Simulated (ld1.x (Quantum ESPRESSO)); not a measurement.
# Zinc: generating and testing a TM potential

Aim: build the potential from the settings below, then test how well it stands in for the atom: other configurations, scattering, ghost states and the plane-wave cutoff that it needs.

Program: ld1.x (Quantum ESPRESSO) 7.5. Reference atom: LDA (PW92), scalar-relativistic, spherical and spin-unpolarised. All values are calculated.

**1. The design**

The settings as typed:

```json
{
 "element": "zinc (Zn, Z = 30)",
 "type": "norm-conserving Troullier–Martins (Kleinman–Bylander form)",
 "frozen core": "[Ar]",
 "valence charge": "12",
 "reference configuration": "3d10 4s2 4p0",
 "partial waves": "4s (bound): rc 1.65 bohr; 4p (bound, empty): rc 1.95 bohr; 3d (bound): rc 1.10 bohr",
 "local potential": "the d channel",
 "core correction": "Bessel-smoothed model core inside 1.05 bohr"
}
```

The nodes and maxima of the atom's own shells, from an earlier all-electron run, set the scale for the radii.

All-electron outer shells of the reference configuration (LDA (PW92), scalar-relativistic, ld1.x):

| shell | level (eV) | outermost node (bohr) | outermost maximum (bohr) |
| --- | --- | --- | --- |
| 3s | -128.63 | 0.28 | 0.59 |
| 3p | -83.26 | 0.25 | 0.59 |
| 3d | -10.42 | – | 0.56 |
| 4s | -6.22 | 0.85 | 2.09 |
| 4p | -1.23 | 0.92 | 3.04 |

**2. Generation**

Zn.in

```
 &input
   title='Zn', zed=30., rel=1, dft='PW', iswitch=3,
   config='[Ar] 3d10 4s2 4p0',
   nld=3, rlderiv=2.15, eminld=-3.0, emaxld=5.0, deld=0.02
 /
 &inputp
   pseudotype=2, tm=.true., lloc=2,
   nlcc=.true., new_core_ps=.true., rcore=1.05,
   file_pseudopw='Zn.UPF', file_wfcaegen='ae.wfc', file_wfcncgen='nc.wfc', file_beta='beta', file_chi='chi'
 /
3
4S  1  0   2.00   0.00  1.65  1.65  0.0
4P  2  1   0.00   0.00  1.95  1.95  0.0
3D  3  2  10.00   0.00  1.10  1.10  0.0
 &test
   configts(1)='3d10 4s2 4p0'
 /
```

Launch:

```bash
$ ld1.x < Zn.in > Zn.out
```

Output in Zn.out (without the banner and most projector matrices):

```text
     Program LD1 v.7.5
     --------------------------- All-electron run ----------------------------

     Zn
     scalar relativistic calculation

     atomic number is 30.00
     dft =PW   lsd =0 sic =0 latt =0  beta=0.20 tr2=1.0E-14
     Exchange-correlation= PW
                           (   1   4   0   0   0   0   0)
     mesh =1201 r(mesh) =  99.36527 a.u. xmin = -7.00 dx = 0.01250
     1 Ry =  13.60569312 eV, c = 137.03599908

     n l     nl                  e(Ry)          e(Ha)          e(eV)
     1 0     1S 1( 2.00)      -698.7668      -349.3834     -9507.2061
     2 0     2S 1( 2.00)       -84.9771       -42.4885     -1156.1722
     2 1     2P 1( 6.00)       -73.7524       -36.8762     -1003.4524
     3 0     3S 1( 2.00)        -9.4539        -4.7270      -128.6270
     3 1     3P 1( 6.00)        -6.1197        -3.0599       -83.2634
     3 2     3D 1(10.00)        -0.7662        -0.3831       -10.4246
     4 0     4S 1( 2.00)        -0.4571        -0.2286        -6.2195
     4 1     4P 1( 0.00)        -0.0904        -0.0452        -1.2296

     final scf error:  5.8E-15 reached in  34 iterations

     Etot =   -3586.640087 Ry,   -1793.320044 Ha,  -48798.724372 eV

     Ekin =    3642.273398 Ry,    1821.136699 Ha,   49555.654122 eV
     Encl =   -8648.411760 Ry,   -4324.205880 Ha, -117667.636403 eV
     Eh   =    1557.030336 Ry,     778.515168 Ha,   21184.476938 eV
     Exc  =    -137.532062 Ry,     -68.766031 Ha,   -1871.219029 eV

     normalization and overlap integrals

     s(1S/1S) =  1.000000  <r> =   0.0504  <r2> =    0.0034  r(max) =   0.0329
     s(2S/2S) =  1.000000  <r> =   0.2266  <r2> =    0.0606  r(max) =   0.1894
     s(2P/2P) =  1.000000  <r> =   0.1985  <r2> =    0.0483  r(max) =   0.1513
     s(3S/3S) =  1.000000  <r> =   0.6823  <r2> =    0.5385  r(max) =   0.5908
     s(3P/3P) =  1.000000  <r> =   0.7141  <r2> =    0.6034  r(max) =   0.5908
     s(3D/3D) =  1.000000  <r> =   0.9119  <r2> =    1.1331  r(max) =   0.5620
     s(4S/4S) =  1.000000  <r> =   2.6304  <r2> =    8.1232  r(max) =   2.0882
     s(4P/4P) =  1.000000  <r> =   4.1512  <r2> =   21.1518  r(max) =   3.0383

     ------------------------ End of All-electron run ------------------------

     --------------------- Generating NC pseudopotential ---------------------

      Generating local pot.: lloc=2, matching radius rcloc =   1.1000

      Computing core charge for nlcc:

       r > 1.05 : true rho core
      Core charge pseudized with two Bessel functions
      Integrated core pseudo-charge :   8.87

      Wfc   4S  rcut= 1.647  Using Troullier-Martins method

      Wfc   4P  rcut= 1.962  Using Troullier-Martins method

     ------------------- End of pseudopotential generation -------------------

     [... the all-electron block is printed once more ...]


     Computing logarithmic derivative in   2.15453
     Computing logarithmic derivative in   2.15453
     Computing the partial wave expansion
     R is outside the sphere for l=    0 j= 0.00
     R is outside the sphere for l=    1 j= 0.00
       no projector for channel:   2

     ---------------------- Testing the pseudopotential ----------------------

     Zn
     scalar relativistic calculation

     atomic number is 30.00   valence charge is 12.00
     dft =PW   lsd =0 sic =0 latt =0  beta=0.20 tr2=1.0E-14
     mesh =1201 r(mesh) =  99.36527 xmin = -7.00 dx = 0.01250

     n l     nl             e AE (Ry)        e PS (Ry)    De AE-PS (Ry)
     3 2     3D   1(10.00)       -0.76619       -0.76620        0.00001
     1 0     4S   1( 2.00)       -0.45713       -0.45713        0.00000
     2 1     4P   1( 0.00)       -0.09037       -0.09037       -0.00000

     eps = 5.6E-15  iter = 20

     Etot =   -3586.640087 Ry,   -1793.320044 Ha,  -48798.724372 eV
     Etotps =  -144.174337 Ry,     -72.087168 Ha,   -1961.591779 eV

     Ekin =     182.881648 Ry,      91.440824 Ha,    2488.231575 eV
     Encl =    -404.465314 Ry,    -202.232657 Ha,   -5503.030939 eV
     Ehrt =     120.242857 Ry,      60.121428 Ha,    1635.987412 eV
     Ecxc =     -43.935085 Ry,     -21.967542 Ha,    -597.767281 eV
     (Ecc =     -18.253628 Ry,      -9.126814 Ha,    -248.353265 eV)
     Epseu=       1.101557 Ry,       0.550779 Ha,      14.987453 eV

     ---------------------- End of pseudopotential test ----------------------
```

Run time: 1.4 s. Hardware: 1 thread of Neoverse-V2, shared host. This counts the later configuration tests of the new file too.

All-electron and pseudo partial waves u(r) = r·R(r), from the program's wave files:

```
r (bohr)   3d AE   3d PS
   0.098  0.1175  0.0277
   0.195  0.4291  0.1895
   0.292  0.7270  0.4996
   0.390  0.9241  0.8435
   0.488  1.0166  1.0720
   0.585  1.0331  1.1343
   0.682  1.0038  1.0812
   0.780  0.9489  0.9849
   0.878  0.8825  0.8918
   0.975  0.8133  0.8141
   1.072  0.7450  0.7450
   1.170  0.6793  0.6793
   1.268  0.6180  0.6180
   1.365  0.5620  0.5620
   1.463  0.5103  0.5103
   1.560  0.4637  0.4637
   1.658  0.4210  0.4210
   1.755  0.3827  0.3827
   1.852  0.3480  0.3480
   1.950  0.3163  0.3163
   2.047  0.2879  0.2879
   2.145  0.2619  0.2619
   2.242  0.2386  0.2386
   2.340  0.2172  0.2172
   2.438  0.1979  0.1979
   2.535  0.1805  0.1805
```

**3. Testing the new file in other configurations**

Zn.test.in

```
 &input
   title='Zn', zed=30., rel=1, dft='PW', iswitch=2,
   config='[Ar] 3d10 4s2 4p0'
 /
 &test
   file_pseudo='Zn.UPF', nconf=10,
   configts(1)='3d10 4s2 4p0',
   configts(2)='3d10 4s1 4p0',
   configts(3)='3d10 4s0 4p0',
   configts(4)='3d9 4s0 4p0',
   configts(5)='3d10 4s1.5 4p0',
   configts(6)='3d9 4s2 4p1',
   configts(7)='3d10 4s0 4p2',
   configts(8)='3d8 4s0 4p0',
   configts(9)='3d10 4s1 4p0', lsdts(9)=1,
   configts(10)='3d9 4s0 4p0', lsdts(10)=1
 /
```

Launch:

```bash
$ ld1.x < Zn.test.in > Zn.test.out
```

Zn.test.out, the pseudopotential blocks, each with the warnings that came before it:

```text
     ---------------------- Testing the pseudopotential ----------------------

     Zn
     scalar relativistic calculation

     atomic number is 30.00   valence charge is 12.00
     dft =PW   lsd =0 sic =0 latt =0  beta=0.20 tr2=1.0E-14
     mesh =1201 r(mesh) =  99.36527 xmin = -7.00 dx = 0.01250

     n l     nl             e AE (Ry)        e PS (Ry)    De AE-PS (Ry)
     3 2     3D   1(10.00)       -0.76619       -0.76620        0.00001
     1 0     4S   1( 2.00)       -0.45713       -0.45713        0.00000
     2 1     4P   1( 0.00)       -0.09037       -0.09037       -0.00000

     eps = 7.2E-15  iter = 19

     Etot =   -3586.640087 Ry,   -1793.320044 Ha,  -48798.724372 eV
     Etotps =  -144.174336 Ry,     -72.087168 Ha,   -1961.591778 eV

     Ekin =     182.881648 Ry,      91.440824 Ha,    2488.231578 eV
     Encl =    -404.465314 Ry,    -202.232657 Ha,   -5503.030941 eV
     Ehrt =     120.242857 Ry,      60.121429 Ha,    1635.987414 eV
     Ecxc =     -43.935085 Ry,     -21.967542 Ha,    -597.767282 eV
     (Ecc =     -18.253628 Ry,      -9.126814 Ha,    -248.353265 eV)
     Epseu=       1.101557 Ry,       0.550779 Ha,      14.987453 eV

     ---------------------- End of pseudopotential test ----------------------

     ---------------------- Testing the pseudopotential ----------------------

     Zn
     [...]
     n l     nl             e AE (Ry)        e PS (Ry)    De AE-PS (Ry)
     3 2     3D   1(10.00)       -1.47890       -1.47457       -0.00433
     1 0     4S   1( 1.00)       -1.05408       -1.05520        0.00111
     2 1     4P   1( 0.00)       -0.58749       -0.58830        0.00080

     eps = 9.7E-15  iter = 18

     Etot =   -3585.891572 Ry,   -1792.945786 Ha,  -48788.540306 eV
     Etotps =  -143.425330 Ry,     -71.712665 Ha,   -1951.401030 eV
     dEtot_ae =       0.748515 Ry
     dEtot_ps =       0.749006 Ry,   Delta E=      -0.000491 Ry

     [...]
     ---------------------- End of pseudopotential test ----------------------

     ---------------------- Testing the pseudopotential ----------------------

     Zn
     [...]
     n l     nl             e AE (Ry)        e PS (Ry)    De AE-PS (Ry)
     3 2     3D   1(10.00)       -2.29510       -2.28693       -0.00817  !
     1 0     4S   1( 0.00)       -1.70795       -1.71349        0.00554  !
     2 1     4P   1( 0.00)       -1.15337       -1.15850        0.00513  !

     eps = 2.7E-15  iter = 13

     Etot =   -3584.512505 Ry,   -1792.256252 Ha,  -48769.777135 eV
     Etotps =  -142.043296 Ry,     -71.021648 Ha,   -1932.597495 eV
     dEtot_ae =       2.127583 Ry
     dEtot_ps =       2.131040 Ry,   Delta E=      -0.003458 Ry

     [...]
     ---------------------- End of pseudopotential test ----------------------

     Warning: n=1, l=0 expected 0 nodes, found 1
     Warning: n=2, l=1 expected 0 nodes, found 1
     ---------------------- Testing the pseudopotential ----------------------

     Zn
     [...]
     n l     nl             e AE (Ry)        e PS (Ry)    De AE-PS (Ry)
     3 2     3D   1( 9.00)       -3.75365       -3.77680        0.02315  !
     1 0     4S   1( 0.00)       -2.62172       -2.62172        0.00000
     2 1     4P   1( 0.00)       -1.95525       -1.95525        0.00000

     eps = 8.4E-15  iter = 12

     Etot =   -3581.506690 Ry,   -1790.753345 Ha,  -48728.880937 eV
     Etotps =  -139.032365 Ry,     -69.516182 Ha,   -1891.631687 eV
     dEtot_ae =       5.133398 Ry
     dEtot_ps =       5.141972 Ry,   Delta E=      -0.008574 Ry

     [...]
     ---------------------- End of pseudopotential test ----------------------

     ---------------------- Testing the pseudopotential ----------------------

     Zn
     [...]
     n l     nl             e AE (Ry)        e PS (Ry)    De AE-PS (Ry)
     3 2     3D   1(10.00)       -1.10725       -1.10519       -0.00206
     1 0     4S   1( 1.50)       -0.74510       -0.74544        0.00034
     2 1     4P   1( 0.00)       -0.32476       -0.32495        0.00019

     eps = 7.8E-15  iter = 15

     Etot =   -3586.340570 Ry,   -1793.170285 Ha,  -48794.649228 eV
     Etotps =  -143.874715 Ry,     -71.937358 Ha,   -1957.515221 eV
     dEtot_ae =       0.299518 Ry
     dEtot_ps =       0.299621 Ry,   Delta E=      -0.000104 Ry

     [...]
     ---------------------- End of pseudopotential test ----------------------

     ---------------------- Testing the pseudopotential ----------------------

     Zn
     [...]
     n l     nl             e AE (Ry)        e PS (Ry)    De AE-PS (Ry)
     3 2     3D   1( 9.00)       -1.35579       -1.38439        0.02861  !
     1 0     4S   1( 2.00)       -0.65185       -0.64930       -0.00256
     2 1     4P   1( 1.00)       -0.20160       -0.19930       -0.00229

     eps = 2.1E-15  iter = 18

     Etot =   -3585.731283 Ry,   -1792.865641 Ha,  -48786.359456 eV
     Etotps =  -143.252133 Ry,     -71.626067 Ha,   -1949.044566 eV
     dEtot_ae =       0.908805 Ry
     dEtot_ps =       0.922203 Ry,   Delta E=      -0.013398 Ry

     [...]
     ---------------------- End of pseudopotential test ----------------------

     ---------------------- Testing the pseudopotential ----------------------

     Zn
     [...]
     n l     nl             e AE (Ry)        e PS (Ry)    De AE-PS (Ry)
     3 2     3D   1(10.00)       -1.05823       -1.05525       -0.00298
     1 0     4S   1( 0.00)       -0.64226       -0.64277        0.00050
     2 1     4P   1( 2.00)       -0.22009       -0.22015        0.00006

     eps = 1.8E-15  iter = 18

     Etot =   -3585.849722 Ry,   -1792.924861 Ha,  -48787.970899 eV
     Etotps =  -143.383447 Ry,     -71.691724 Ha,   -1950.831182 eV
     dEtot_ae =       0.790366 Ry
     dEtot_ps =       0.790889 Ry,   Delta E=      -0.000524 Ry

     [...]
     ---------------------- End of pseudopotential test ----------------------

     ---------------------- Testing the pseudopotential ----------------------

     Zn
     [...]
     n l     nl             e AE (Ry)        e PS (Ry)    De AE-PS (Ry)
     3 2     3D   1( 8.00)       -5.41533       -5.50176        0.08644  !
     1 0     4S   1( 0.00)       -3.64154       -4.56729        0.92575  !
     2 1     4P   1( 0.00)       -2.87509       -2.87509        0.00000

     eps = 9.6E-15  iter = 12

     Etot =   -3576.938342 Ry,   -1788.469171 Ha,  -48666.725407 eV
     Etotps =  -134.411394 Ry,     -67.205697 Ha,   -1828.760177 eV
     dEtot_ae =       9.701745 Ry
     dEtot_ps =       9.762943 Ry,   Delta E=      -0.061198 Ry

     [...]
     ---------------------- End of pseudopotential test ----------------------

     ---------------------- Testing the pseudopotential ----------------------

     Zn
     [...]
     n l     nl             e AE (Ry)        e PS (Ry)    De AE-PS (Ry)
     3 2     3D   1( 5.00)       -1.48199       -1.47752       -0.00447
     1 0     4S   1( 1.00)       -1.08654       -1.08778        0.00124
     2 1     4P   1( 0.00)       -0.61514       -0.61613        0.00099
     3 2     3D   2( 5.00)       -1.46724       -1.46346       -0.00377
     1 0     4S   2( 0.00)       -1.00705       -1.00833        0.00128
     2 1     4P   2( 0.00)       -0.54592       -0.54674        0.00082

     eps = 1.4E-15  iter = 17

     Etot =   -3585.911117 Ry,   -1792.955558 Ha,  -48788.806221 eV
     Etotps =  -143.444873 Ry,     -71.722437 Ha,   -1951.666928 eV
     dEtot_ae =       0.728971 Ry
     dEtot_ps =       0.729463 Ry,   Delta E=      -0.000492 Ry

     [...]
     ---------------------- End of pseudopotential test ----------------------

     ---------------------- Testing the pseudopotential ----------------------

     Zn
     [...]
     n l     nl             e AE (Ry)        e PS (Ry)    De AE-PS (Ry)
     3 2     3D   1( 5.00)       -3.79293       -3.81875        0.02582  !
     1 0     4S   1( 0.00)       -2.63273       -2.63273        0.00000
     2 1     4P   1( 0.00)       -1.96331       -2.54983        0.58652  !
     3 2     3D   2( 4.00)       -3.71063       -3.73049        0.01987  !
     1 0     4S   2( 0.00)       -2.60970       -2.60970        0.00000
     2 1     4P   2( 0.00)       -1.94644       -2.47098        0.52455  !

     eps = 8.7E-15  iter = 12

     Etot =   -3581.527261 Ry,   -1790.763630 Ha,  -48729.160821 eV
     Etotps =  -139.054427 Ry,     -69.527213 Ha,   -1891.931859 eV
     dEtot_ae =       5.112827 Ry
     dEtot_ps =       5.119910 Ry,   Delta E=      -0.007083 Ry

     [...]
     ---------------------- End of pseudopotential test ----------------------
```

Energies count from the reference configuration 3d10 4s2 4p0; the error is all-electron less pseudo. Spin-polarised rows fill open shells by Hund's rule and count from the unpolarised reference. A star marks tests that logged a warning.

| valence configuration | charge | ΔE all-electron (eV) | error AE − PS (meV) |
| --- | --- | --- | --- |
| 3d10 4s1 4p0 | +1 | 10.184 | -6.7 |
| 3d10 4s0 4p0 | +2 | 28.947 | -47 |
| 3d9 4s0 4p0 * | +3 | 69.843 | -117 |
| 3d10 4s1.5 4p0 | +0.5 | 4.075 | -1.4 |
| 3d9 4s2 4p1 | 0 | 12.365 | -182 |
| 3d10 4s0 4p2 | 0 | 10.753 | -7.1 |
| 3d8 4s0 4p0 | +4 | 131.999 | -833 |
| 3d10 4s1 4p0 (spin-polarised) | +1 | 9.918 | -6.7 |
| 3d9 4s0 4p0 (spin-polarised) | +3 | 69.564 | -96 |

**4. Scattering by logarithmic derivatives**

Taken from the files of the generation run. The phase is arctan(r·u′/u) with u = r·R, unwrapped, with energies in Ry. A pole is an energy at which the radial function vanishes at the test radius. The pseudo phase is shifted by a multiple of π to meet the all-electron one at the reference energy. Levels narrower than the energy grid can be missing from the poles. The last column is the largest difference on the grid between −1 and +1 Ry.

| channel | radius (bohr) | reference (Ry) | poles AE | poles PS | window around the reference with phases within 0.05 rad (Ry) | largest difference near zero (rad) |
| --- | --- | --- | --- | --- | --- | --- |
| s | 2.15 | -0.46 | 2.47 | 2.04 | below 2.2 | 0.015 |
| p | 2.15 | -0.09 | 3.82 | 3.41 | below 4.2 | 0.017 |
| d | 2.15 | -0.77 | -0.60 | -0.60 | below 1.9 | 0.007 |

Phases (rad) along the scan:

```
E (Ry)    p AE    p PS    s AE    s PS
 -3.00   1.284   1.280   1.230   1.227
 -2.52   1.254   1.250   1.180   1.176
 -2.04   1.215   1.211   1.103   1.100
 -1.56   1.159   1.157   0.975   0.971
 -1.08   1.076   1.074   0.720   0.717
 -0.60   0.936   0.935   0.154   0.153
 -0.12   0.667   0.667  -0.651  -0.654
  0.36   0.109   0.105  -1.107  -1.117
  0.84  -0.626  -0.643  -1.316  -1.331
  1.32  -1.063  -1.084  -1.429  -1.452
  1.80  -1.275  -1.297  -1.502  -1.535
  2.28  -1.392  -1.417  -1.553  -1.607
  2.76  -1.467  -1.495  -1.595  -1.690
  3.24  -1.521  -1.553  -1.630  -1.858
  3.72  -1.563  -1.602  -1.663  -3.101
  4.20  -1.598  -1.648  -1.697  -4.458
  4.68  -1.630  -1.696  -1.734  -4.625
```

**5. Cutoff and ghost test in a Bessel basis**

A separate test, outside the generator: the pseudo-atom's Hamiltonian at the reference potential is diagonalised in spherical Bessel functions j_l(qr) that vanish at 20 bohr, with q² up to the cutoff.

All-electron valence levels (Ry): 4s -0.4571, 4p -0.0904, 3d -0.7662. The lowest levels of each channel (Ry) by cutoff; the last column sums, over occupied levels, occupation times the distance from the level at 400 Ry. A positive value at high cutoff is not a bound level.

```
cutoff (Ry)      s #1     s #2      p #1     p #2     d #1    f #1  Σ f·Δε (mRy)
          8   -0.5391  -0.4368   -0.0895   0.0512   0.0678  0.1156        8380.7
         15   -7.1023  -0.4502   -0.0903   0.0511   0.0677  0.1156        8352.6
         25  -16.2134  -0.4553   -0.0907   0.0509   0.0676  0.1156        8341.1
         40  -23.6408  -0.4569   -4.5398  -0.0903   0.0673  0.1156        8335.5
         55  -26.4935  -0.4570   -7.7850  -0.0903   0.0667  0.1156        8328.5
         90  -28.7366  -0.4571  -11.2202  -0.0904  -0.2468  0.1156        5193.5
        120  -29.0740  -0.4571  -12.0569  -0.0904  -0.6179  0.1156        1482.3
        180  -29.1083  -0.4571  -12.2371  -0.0904  -0.7634  0.1156          27.3
        200  -29.1097  -0.4571  -12.2380  -0.0904  -0.7656  0.1156           5.5
        260  -29.1131  -0.4571  -12.2394  -0.0904  -0.7659  0.1156           2.8
        400  -29.1140  -0.4571  -12.2407  -0.0904  -0.7662  0.1156           0.0
```

The sum stays within 10 mRy from 200 Ry and within 1 mRy only somewhere over 300 Ry. The sum leaves out empty levels, which can need more. Ghost test: ghost states, bound below the all-electron valence or empty levels of the same l: s at -396.1 eV, p at -166.5 eV.

**6. Summary of results**

| quantity | value |
| --- | --- |
| cutoffs for 10 and 1 mRy, occupied levels | 200 Ry and over 300 Ry |
| bound ghosts | s at -396.12 eV, p at -166.54 eV |
| largest test error (AE − PS), unpolarised tests | -833 meV, for 3d8 4s0 4p0 |
| largest phase difference near zero energy, channels read | 0.017 rad |

A bound ghost (s, p) makes it unfit for use: electrons can fall into a state that the atom doesn't have. The worst unpolarised test, 3d8 4s0 4p0, is off by 833 meV on 132.0 eV; by total energies transferability rates as poor. That test lies far up in energy; among those under 40 eV, nearer to bonding, the largest error is 182 meV. The potential is very hard: the looser tolerance needs 200 Ry. The tighter tolerance needs over 300 Ry, and converged work needs a cutoff nearer that. The slowest occupied level is 3d: taken alone it needs 200 Ry to come within 1 mRy, against 30 Ry for 4s. Near zero energy the phases of the channels with partial waves agree within 0.017 rad. All of this concerns the isolated atom, not yet a solid.
